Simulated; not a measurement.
# AlCl₂H₄NO (built from SMILES O.[NH2][Al]([Cl])[Cl]): a barrier at many levels of theory

Aim: the barrier and energy of one elementary step (Al1–O6 tightened, N2–H5 formed, H5–O6 broken) from LDA up to coupled cluster, on fixed structures, to see where each rung fails.

The runs use an electronic-structure code, Gaussian basis; single points in def2-TZVPP on PBE0-D4/def2-TZVP structures.

Levels: SPW92, PBE-D4, BLYP-D4, r2SCAN-D4, B97M-V, PBE0-D4, B3LYP-D4, r2SCAN0-D4, BHLYP-D4, CAM-B3LYP-D4, wB97X-V, wB97M-V, B2PLYP, PBE-QIDH, RPA on PBE, Hartree-Fock, MP2, CCSD, CCSD(T). The reference is CCSD(T) at the basis limit, from triple and quadruple zeta. Zero-point energies come from PBE0-D4 vibrations.

Correlated methods freeze the cores. B3LYP uses VWN-RPA correlation. B2PLYP carries no dispersion term here.

23 further runs of the same task are left out: 23 set aside as unsound or not needed.

**1. Start, saddle and end, as given**

Charge 0, multiplicity 1. The folders r, ts and p hold the start, the saddle and the end; their coordinates stand in the first inputs.

```csv
pair,r (Å),ts (Å),p (Å)
Al1–O6,1.962,1.878,1.705
N2–H5,2.387,1.460,1.017
H5–O6,0.972,1.127,2.559
```

**2. wB97M-V/def2-TZVPP**

Contents of r/in.yaml:

```yaml
crystal:
  periodic: [false, false, false]
  atoms:
    - {symbol: Al, position_ang: [-0.428257, -0.605602, 0.078984]}
    - {symbol: N, position_ang: [-0.833056, 1.138297, -0.035923]}
    - {symbol: Cl, position_ang: [-1.204256, -1.923502, -1.366554]}
    - {symbol: Cl, position_ang: [-0.078965, -1.381264, 2.025849]}
    - {symbol: H, position_ang: [1.462660, 0.632318, -0.452306]}
    - {symbol: O, position_ang: [1.440499, -0.339521, -0.454927]}
    - {symbol: H, position_ang: [-1.433758, 1.477804, -0.772299]}
    - {symbol: H, position_ang: [-1.016289, 1.671629, 0.801078]}
    - {symbol: H, position_ang: [2.091424, -0.670261, 0.176099]}
basis:
  gaussian: {orbitals: def2-TZVPP}
hamiltonian: {xc: {name: wB97M-V}}
```

Contents of ts/in.yaml:

```yaml
crystal:
  periodic: [false, false, false]
  atoms:
    - {symbol: Al, position_ang: [-0.347633, -0.781301, 0.090966]}
    - {symbol: N, position_ang: [-0.572403, 1.072351, -0.066005]}
    - {symbol: Cl, position_ang: [-1.304609, -1.972668, -1.344013]}
    - {symbol: Cl, position_ang: [-0.229773, -1.472405, 2.079131]}
    - {symbol: H, position_ang: [0.818610, 0.716881, -0.333018]}
    - {symbol: O, position_ang: [1.370008, -0.258130, -0.459223]}
    - {symbol: H, position_ang: [-1.109187, 1.456102, -0.832120]}
    - {symbol: H, position_ang: [-0.767536, 1.614442, 0.764739]}
    - {symbol: H, position_ang: [2.142524, -0.375373, 0.099543]}
basis:
  gaussian: {orbitals: def2-TZVPP}
hamiltonian: {xc: {name: wB97M-V}}
```

Contents of p/in.yaml:

```yaml
crystal:
  periodic: [false, false, false]
  atoms:
    - {symbol: Al, position_ang: [0.041454, -0.789448, 0.117119]}
    - {symbol: N, position_ang: [-0.548426, 1.108266, -0.066545]}
    - {symbol: Cl, position_ang: [-1.161083, -1.789158, -1.319921]}
    - {symbol: Cl, position_ang: [-0.466772, -1.238579, 2.129768]}
    - {symbol: H, position_ang: [0.276338, 1.657154, -0.294866]}
    - {symbol: O, position_ang: [1.676198, -0.485321, -0.259872]}
    - {symbol: H, position_ang: [-1.230464, 1.220514, -0.810184]}
    - {symbol: H, position_ang: [-0.948800, 1.464492, 0.795728]}
    - {symbol: H, position_ang: [2.361556, -1.148020, -0.291226]}
basis:
  gaussian: {orbitals: def2-TZVPP}
hamiltonian: {xc: {name: wB97M-V}}
```

No record of the launch command was kept for these runs.

Further steps of the session: CCSD(T)/def2-TZVPP; MP2/def2-QZVPP; Vibrations of the start structure; Vibrations of the end structure.

Before running it: what results should come out? Wanted: barrier, CCSD(T)/CBS; reverse barrier, CCSD(T)/CBS; step energy, CCSD(T)/CBS; barrier with zero-point energy; step energy with zero-point energy; imaginary mode at the saddle; largest T1 diagnostic.

The runs gave:

| quantity | value |
| --- | --- |
| barrier, CCSD(T)/CBS | 23.6 kJ/mol |
| reverse barrier, CCSD(T)/CBS | 119.3 kJ/mol |
| step energy, CCSD(T)/CBS | -95.7 kJ/mol |
| barrier with zero-point energy | 16.6 kJ/mol |
| step energy with zero-point energy | -92.2 kJ/mol |
| imaginary mode at the saddle | 794i cm⁻¹ |
| largest T1 diagnostic | 0.009 |

What this shows: Among the functionals B97M-V lands nearest to CCSD(T)/CBS (-0.3 kJ/mol) and SPW92 farthest (-31.4 kJ/mol). By rung, the mean size of the error is: LDA 31.4, GGA 14.7, meta-GGA 6.6, hybrid 6.8, range-separated hybrid 3.9, double hybrid 5.0 kJ/mol. PBE-D4 gives a barrier 18.1 kJ/mol too low, outside chemical accuracy (1 kcal/mol, 4.2 kJ/mol). The barrier rises with the share of exact exchange, from BLYP-D4 through B3LYP-D4 to BHLYP-D4 (-11.3, -6.1, +3.5 kJ/mol). Hartree-Fock, with no correlation, is off by +25.3 kJ/mol. Zero-point motion lowers the barrier by 7.1 kJ/mol.

Cost: 135 of the runs behind this (inputs of 3 to 9 atoms) took 0.15 s to 2.4 min of wall time each (median 2.7 s), on 4 threads (processor not recorded). For example: PBE-D4/def2-TZVPP (7 runs, 3 to 9 atoms), 0.15 to 2.1 s each; B3LYP-D4/def2-TZVPP (7 runs, 3 to 9 atoms), 0.2 to 3.2 s each; CAM-B3LYP-D4/def2-TZVPP (7 runs, 3 to 9 atoms), 0.2 to 3.5 s each; B97M-V/def2-TZVPP (7 runs, 3 to 9 atoms), 0.45 to 9 s each; MP2/def2-QZVPP (5 runs, 5 to 9 atoms), 5.5 to 19 s each; PBE0-D4/def2-TZVP (2 runs, 9 atoms), 46 to 47 s each. Each time covers all that its run computed. The program was a development build.
